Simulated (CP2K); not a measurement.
# AM1 run of CH3BF3Ge+ (SMILES [CH3][Ge+]([F])[B](F)F), part 2 of 2

CP2K 2026.2. The steps go on from the part before.

## (3) Doublet [CH3BF3Ge]2+ at the same level

File molecule.xyz:

```xyz
9

C     -1.827570    -0.232630    -0.019740
Ge     0.127990     0.202360    -0.000590
F      0.165210     1.931220    -0.020140
B      2.303130    -0.280720     0.029180
F      3.084040     0.724700     0.087070
F      2.676590    -1.500590    -0.012720
H     -2.003290    -1.308940    -0.075000
H     -2.263930     0.280640    -0.885140
H     -2.262170     0.183950     0.897070
```

File calc.inp:

```
&global
 project_name calc
 run_type ENERGY_FORCE
 print_level MEDIUM
&end
&force_eval
 method QS
 &dft
  charge 2
  multiplicity 2
  spin_polarized T
  &qs
   method AM1
   eps_default 1.0E-10
   &se
    &coulomb
     cutoff [angstrom] 50
     rc_range [angstrom] 0
    &end
    &exchange
     cutoff [angstrom] 50
     rc_range [angstrom] 0
    &end
   &end
  &end
  &poisson
   periodic NONE
   poisson_solver ANALYTIC
  &end
  &scf
   scf_guess ATOMIC
   eps_scf 1.0E-06
   max_scf 50
   &ot
    minimizer DIIS
    preconditioner FULL_SINGLE_INVERSE
   &end
   &outer_scf
    eps_scf 1.0E-06
    max_scf 8
   &end
  &end
  &print
   &moments
    periodic F
    reference COM
    max_moment 1
   &end
   &mo_cubes
    nlumo 1
    nhomo -1
    write_cube F
   &end
   &hirshfeld OFF
   &end
  &end
 &end
 &subsys
  &cell
   abc 21.3 19.4 17.8
   periodic NONE
  &end
  &topology
   coord_file_name molecule.xyz
   coord_file_format XYZ
   &center_coordinates
   &end
  &end
 &end
 &print
  &forces ON
  &end
 &end
&end
```

Launch:

```sh
OMP_NUM_THREADS=1 cp2k.psmp -i calc.inp -o calc.out
```

Log:

```text
CP2K| version string:                                       CP2K version 2026.2
 CP2K| Input file name                                                  calc.inp

 GLOBAL| Basis set file name                                           BASIS_SET
 GLOBAL| Potential file name                                           POTENTIAL
 GLOBAL| Coordinate file name                                       molecule.xyz
 GLOBAL| Method name                                                        CP2K
 GLOBAL| Project name                                                       calc
 GLOBAL| Run type                                                   ENERGY_FORCE
 GLOBAL| FFT library                                                       FFTW3
 GLOBAL| Diagonalization library                                       ScaLAPACK
 GLOBAL| Global print level                                               MEDIUM
 GLOBAL| Total number of message passing processes                             1
 GLOBAL| Number of threads for this process                                    1
 GLOBAL| CPU model name                          Intel(R) Xeon(R) Platinum 8488C

 CELL| Volume [angstrom^3]:                                          7355.316000
 CELL| Vector a [angstrom]:      21.300     0.000     0.000   |a| =    21.300000
 CELL| Vector b [angstrom]:       0.000    19.400     0.000   |b| =    19.400000
 CELL| Vector c [angstrom]:       0.000     0.000    17.800   |c| =    17.800000
 CELL| Angle (b,c), alpha [degree]:                                    90.000000
 CELL| Angle (a,c), beta  [degree]:                                    90.000000
 CELL| Angle (a,b), gamma [degree]:                                    90.000000
 CELL| Numerically orthorhombic:                                             YES
 CELL| Periodicity                                                          NONE

 GENERATE|  Preliminary Number of Bonds generated:                             0
 GENERATE|  Achieved consistency in connectivity generation.

                                   2008 - 2015

 SEMIEMPIRICAL|                             Coulomb Integral cutoff/taper values
 SEMIEMPIRICAL| Cutoff [a.u.]                                             94.486
 SEMIEMPIRICAL| Taper  [a.u.]                                             94.486
 SEMIEMPIRICAL| Range  [a.u.]                                              0.000

 SEMIEMPIRICAL|                            Exchange Integral cutoff/taper values
 SEMIEMPIRICAL| Cutoff [a.u.]                                             94.486
 SEMIEMPIRICAL| Taper  [a.u.]                                             94.486
 SEMIEMPIRICAL| Range  [a.u.]                                              0.000

 ATOMIC KIND INFORMATION

  1. Atomic kind: C                                     Number of atoms:       1

     Orbital Basis Set                                             Carbon_STO-6G

       Number of orbital shell sets:                                           2
       Number of orbital shells:                                               2
       Number of primitive Cartesian functions:                               12
       Number of Cartesian basis functions:                                    4
       Number of spherical basis functions:                                    4
       Norm type:                                                              2

     AE Potential information for                                         Carbon
       Gaussian exponent of the core charge distribution:               3.373250
       Electronic configuration (s p d ...):                       2   2   0   0

  2. Atomic kind: Ge                                    Number of atoms:       1

     Orbital Basis Set                                          Germanium_STO-6G

       Number of orbital shell sets:                                           2
       Number of orbital shells:                                               2
       Number of primitive Cartesian functions:                               12
       Number of Cartesian basis functions:                                    4
       Number of spherical basis functions:                                    4
       Norm type:                                                              2

     AE Potential information for                                      Germanium
       Gaussian exponent of the core charge distribution:               1.343725
       Electronic configuration (s p d ...):                       2   2   0   0

  3. Atomic kind: F                                     Number of atoms:       3

     Orbital Basis Set                                           Fluorine_STO-6G

       Number of orbital shell sets:                                           2
       Number of orbital shells:                                               2
       Number of primitive Cartesian functions:                               12
       Number of Cartesian basis functions:                                    4
       Number of spherical basis functions:                                    4
       Norm type:                                                              2

     AE Potential information for                                       Fluorine
       Gaussian exponent of the core charge distribution:               3.858025
       Electronic configuration (s p d ...):                       2   5   0   0

  4. Atomic kind: B                                     Number of atoms:       1

     Orbital Basis Set                                              Boron_STO-6G

[... 114 lines left out ...]
  Step     Update method      Time    Convergence         Total energy    Change
[... 14 lines left out ...]
  Total energy [eV]:                                        -1754.49819143834338
[... 2 lines left out ...]
  Heat of formation [kcal/mol]:                               373.94936551690535
[... 1 line left out ...]
  outer SCF iter =    1 RMS gradient =   0.11E-02 energy =        -64.4766249555
[... 13 lines left out ...]
  Step     Update method      Time    Convergence         Total energy    Change
[... 14 lines left out ...]
  Total energy [eV]:                                        -1755.42379388740119
[... 2 lines left out ...]
  Heat of formation [kcal/mol]:                               352.60446427593331
[... 1 line left out ...]
  outer SCF iter =    2 RMS gradient =   0.65E-03 energy =        -64.5106402211
[... 13 lines left out ...]
  Step     Update method      Time    Convergence         Total energy    Change
[... 14 lines left out ...]
  Total energy [eV]:                                        -1755.47502526308745
[... 2 lines left out ...]
  Heat of formation [kcal/mol]:                               351.42304059282060
[... 1 line left out ...]
  outer SCF iter =    3 RMS gradient =   0.80E-03 energy =        -64.5125229396
[... 13 lines left out ...]
  Step     Update method      Time    Convergence         Total energy    Change
[... 26 lines left out ...]
  Total energy [eV]:                                        -1755.54764824636254
[... 2 lines left out ...]
  Heat of formation [kcal/mol]:                               349.74831468062439
[... 1 line left out ...]
  outer SCF iter =    4 RMS gradient =   0.91E-03 energy =        -64.5151917852
[... 11 lines left out ...]
  ----------------------------------- OT ---------------------------------------

  Step     Update method      Time    Convergence         Total energy    Change
  ------------------------------------------------------------------------------
     1 OT DIIS     0.80E-01    0.0     0.00090660       -64.5152514575 -5.97E-05
     2 OT SD       0.80E-01    0.0     0.00090748       -64.5153100528 -5.86E-05
     3 OT SD       0.80E-01    0.0     0.00090828       -64.5153687795 -5.87E-05
[... 46 lines of this table left out ...]
    50 OT DIIS     0.80E-01    0.0     0.00052495       -64.5213754466 -3.63E-05

  Leaving inner SCF loop after reaching    50 steps.

  Core-core repulsion energy [eV]:                           2521.10894668381161
  Core Hamiltonian energy [eV]:                             -2870.01867524329964
  Two-electron integral energy [eV]:                        -2813.61237133957229
  Electronic energy [eV]:                                   -4276.82486091308601

  Total energy [eV]:                                        -1755.71591422927418

  Atomic reference energy [eV]:                              1770.71416942008477
  Heat of formation [kcal/mol]:                               345.86800862577269

  outer SCF iter =    5 RMS gradient =   0.52E-03 energy =        -64.5213754466

  ----------------------------------- OT ---------------------------------------
  Minimizer      : DIIS                : direct inversion
                                         in the iterative subspace
                                         using   7 DIIS vectors
                                         safer DIIS on
  Preconditioner : FULL_SINGLE_INVERSE : inversion of
                                         H + eS - 2*(Sc)(c^T*H*c+const)(Sc)^T
  Precond_solver : DEFAULT
  stepsize       :    0.08000000                  energy_gap     :    0.08000000
  eps_taylor     :   0.10000E-15                  max_taylor     :             4
  ----------------------------------- OT ---------------------------------------

  Step     Update method      Time    Convergence         Total energy    Change
  ------------------------------------------------------------------------------
     1 OT DIIS     0.80E-01    0.0     0.00047240       -64.5215211964 -1.46E-04
     2 OT DIIS     0.80E-01    0.0     0.00046432       -64.5215369523 -1.58E-05
     3 OT DIIS     0.80E-01    0.0     0.00044047       -64.5216126341 -7.57E-05
[... 30 lines of this table left out ...]
    34 OT DIIS     0.80E-01    0.0     0.00000091       -64.5231926679  8.62E-11

  *** SCF run converged in    34 steps ***

  Core-core repulsion energy [eV]:                           2521.10894668381161
  Core Hamiltonian energy [eV]:                             -2864.59893581129609
  Two-electron integral energy [eV]:                        -2824.55074842011709
  Electronic energy [eV]:                                   -4276.87431002135418

  Total energy [eV]:                                        -1755.76536333754302

  Atomic reference energy [eV]:                              1770.71416942008477
  Heat of formation [kcal/mol]:                               344.72768500894489

  outer SCF iter =    6 RMS gradient =   0.91E-06 energy =        -64.5231926679
  outer SCF loop converged in   6 iterations or  284 steps

 POPULATION ANALYSIS

 # Atom  Element  Kind  Atomic population (alpha,beta)   Net charge  Spin moment
      1     C        1           2.274511     2.141739    -0.416250     0.132772
      2     Ge       2           1.264486     1.073447     1.662066     0.191039
      3     F        3           3.686199     3.618004    -0.304203     0.068195
[... 5 lines of this table left out ...]
      9     H        5           0.403383     0.403533     0.193083    -0.000150
 # Total charge and spin        17.000000    16.000000     2.000000

 SE_DIPOLE| Dipole type                                             non-periodic
 SE_DIPOLE| Moment [a.u.]           0.45820655       1.23099023      -0.01480338
 SE_DIPOLE| Moment [Debye]          1.16464477       3.12886478      -0.03762645
 SE_DIPOLE| Derivative [a.u.]       0.00000000       0.00000000       0.00000000

 *** WARNING in qs_scf_post_se.F:140 :: Printing of MO cube files not ***
 *** implemented for Semi-Empirical method.                           ***

 ENERGY| Total FORCE_EVAL ( QS ) energy [hartree]            -64.523192668390962

 FORCES| Atomic forces [hartree/bohr]
 FORCES|   Atom     x               y               z               |f|
 FORCES|      1  1.30541843E-04 -9.48174622E-03  2.94553758E-04   9.48721848E-03
 FORCES|      2 -5.91196887E-03  8.57673760E-02 -1.09176185E-03   8.59778234E-02
 FORCES|      3  4.98301623E-03 -6.63098664E-02  8.14057525E-04   6.65018159E-02
[... 6 lines of this table left out ...]
 FORCES| Sum    -1.11022302E-15 -4.78783679E-16  1.04083409E-17
 FORCES| Total atomic force                                       1.20910600E-15

 MEMORY| Estimated peak process memory [MiB]                                 188

 -------------------------------------------------------------------------------
 ----                             MULTIGRID INFO                            ----
 -------------------------------------------------------------------------------
 total grid count     :          2970              cutoff [a.u.]            1.00

 -------------------------------------------------------------------------------
 -                                                                             -
 -                                T I M I N G                                  -
 -                                                                             -
 -------------------------------------------------------------------------------
 SUBROUTINE                       CALLS  ASD         SELF TIME        TOTAL TIME
                                MAXIMUM       AVERAGE  MAXIMUM  AVERAGE  MAXIMUM
 CP2K                                 1  1.0    0.007    0.007    4.801    4.801
 qs_forces                            1  2.0    0.000    0.000    4.783    4.783
 qs_energies                          1  3.0    0.000    0.000    4.776    4.776
 scf_env_do_scf                       1  4.0    0.001    0.001    4.769    4.769
 scf_env_do_scf_inner_loop          284  5.0    0.024    0.024    4.683    4.683
 qs_scf_new_mos                     284  6.0    0.003    0.003    4.252    4.252
 qs_scf_loop_do_ot                  284  7.0    0.002    0.002    4.248    4.248
 ot_scf_mini                        284  8.0    0.006    0.006    4.046    4.046
 dbcsr_multiply_generic           11162 11.2    0.217    0.217    3.650    3.650
 ot_mini                            284  9.0    0.003    0.003    2.879    2.879
 qs_ot_get_derivative               568 10.0    0.003    0.003    2.402    2.402
 make_m2s                         22324 12.2    0.114    0.114    1.858    1.858
 qs_ot_get_derivative_taylor        405 11.0    0.010    0.010    1.330    1.330
 make_images                      22324 13.2    0.264    0.264    1.149    1.149
 multiply_cannon                  11162 12.2    0.398    0.398    0.788    0.788
 -------------------------------------------------------------------------------

 -------------------------------------------------------------------------------
```

It took 6 s on 1 thread of Intel Xeon Platinum 8488C (Sapphire Rapids), shared host; peak memory 0.19 GiB.

## (4) Results

The summary covers parts 1 to 2.

At AM1:

```
                                                       quantity           value
                                singlet CH3BF3Ge+: total energy    -65.10959 Eh
                                 singlet CH3BF3Ge+: HOMO energy       -16.32 eV
                                 singlet CH3BF3Ge+: LUMO energy        -7.93 eV
                               singlet CH3BF3Ge+: HOMO–LUMO gap         8.38 eV
   singlet CH3BF3Ge+: heat of formation at this unrelaxed shape  -23.2 kcal/mol
                    singlet CH3BF3Ge+: largest force on an atom      3.234 eV/Å
                             doublet [CH3BF3Ge]2+: total energy    -64.52319 Eh
doublet [CH3BF3Ge]2+: heat of formation at this unrelaxed shape  344.7 kcal/mol
                 doublet [CH3BF3Ge]2+: largest force on an atom      4.421 eV/Å
           vertical ionisation energy (to the doublet dication)       15.957 eV
```

Removing an electron at fixed nuclei costs 15.96 eV (1540 kJ/mol). The largest force (singlet CH3BF3Ge+) is 3.23 eV/Å: the shape isn't a stationary point for this species at this level.
